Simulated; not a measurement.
# CmCl2: the cost of one run

Program: an electronic-structure code. Level of theory: DFT PBE, scalar-relativistic, plane waves, PAW. These are calculated values, not measurements.

2 further runs of the same task are left out: 1 that didn't finish, 1 set aside as unsound or not needed.

## 1. The starting structure

The structure is trigonal, space group P-3m1 (No. 164). Conventional cell: a = 4.125 Å, b = 4.125 Å, c = 6.654 Å, α = 90.00°, β = 90.00°, γ = 120.00°. Around Cm (site symmetry -3m) lie 6 Cl at 2.91 Å. Cl (site symmetry 3m) is surrounded by 3 Cm at 2.91 Å.

Coordinates:

```cif
data_structure
_symmetry_space_group_name_H-M 'P-3m1'
_symmetry_Int_Tables_number 164
_cell_length_a 4.1248
_cell_length_b 4.1248
_cell_length_c 6.6541
_cell_angle_alpha 90.000
_cell_angle_beta 90.000
_cell_angle_gamma 120.000
_cell_volume 98.05
loop_
_atom_site_label
_atom_site_type_symbol
_atom_site_symmetry_multiplicity
_atom_site_Wyckoff_symbol
_atom_site_fract_x
_atom_site_fract_y
_atom_site_fract_z
_atom_site_occupancy
Cm1 Cm 1 a 0.00000 0.00000 0.00000 1
Cl1 Cl 2 d 0.33333 0.66667 0.25200 1
```

The moments start at Cm 7.00 μB.

## 2. The first run (PBE, 6×6×4 mesh)

Contents of input.yaml:

```yaml
crystal:
  lattice:
    - [4.1247898535, 0.0, 0.0]
    - [-2.0623949268, 3.5721727984, 0.0]
    - [0.0, 0.0, 6.6541421222]
  atoms:
    - { symbol: Cm, position: [0.0, 0.0, 0.0], spin: 7.0 }
    - { symbol: Cl, position: [0.3333333333, 0.6666666667, 0.252] }
    - { symbol: Cl, position: [0.6666666667, 0.3333333333, 0.748] }
basis:
  ecutwfc: 420
  ecutrho_ratio: 4
kpoints:
  mp_grid: { grid: [6, 6, 4] }
hamiltonian:
  xc: pbe
scf:
  occupations: { method: gaussian, width: 0.05 }
output:
  forces: true
  stress: true
  eigenvalues: true
  populations: true
magnetization:
  spin_polarized: true
```

**Question.** How long does this run take on 2 threads of an x86-64 CPU, shared host, and how much memory does it need?

About 10 s, with a peak of 0.48 GiB.
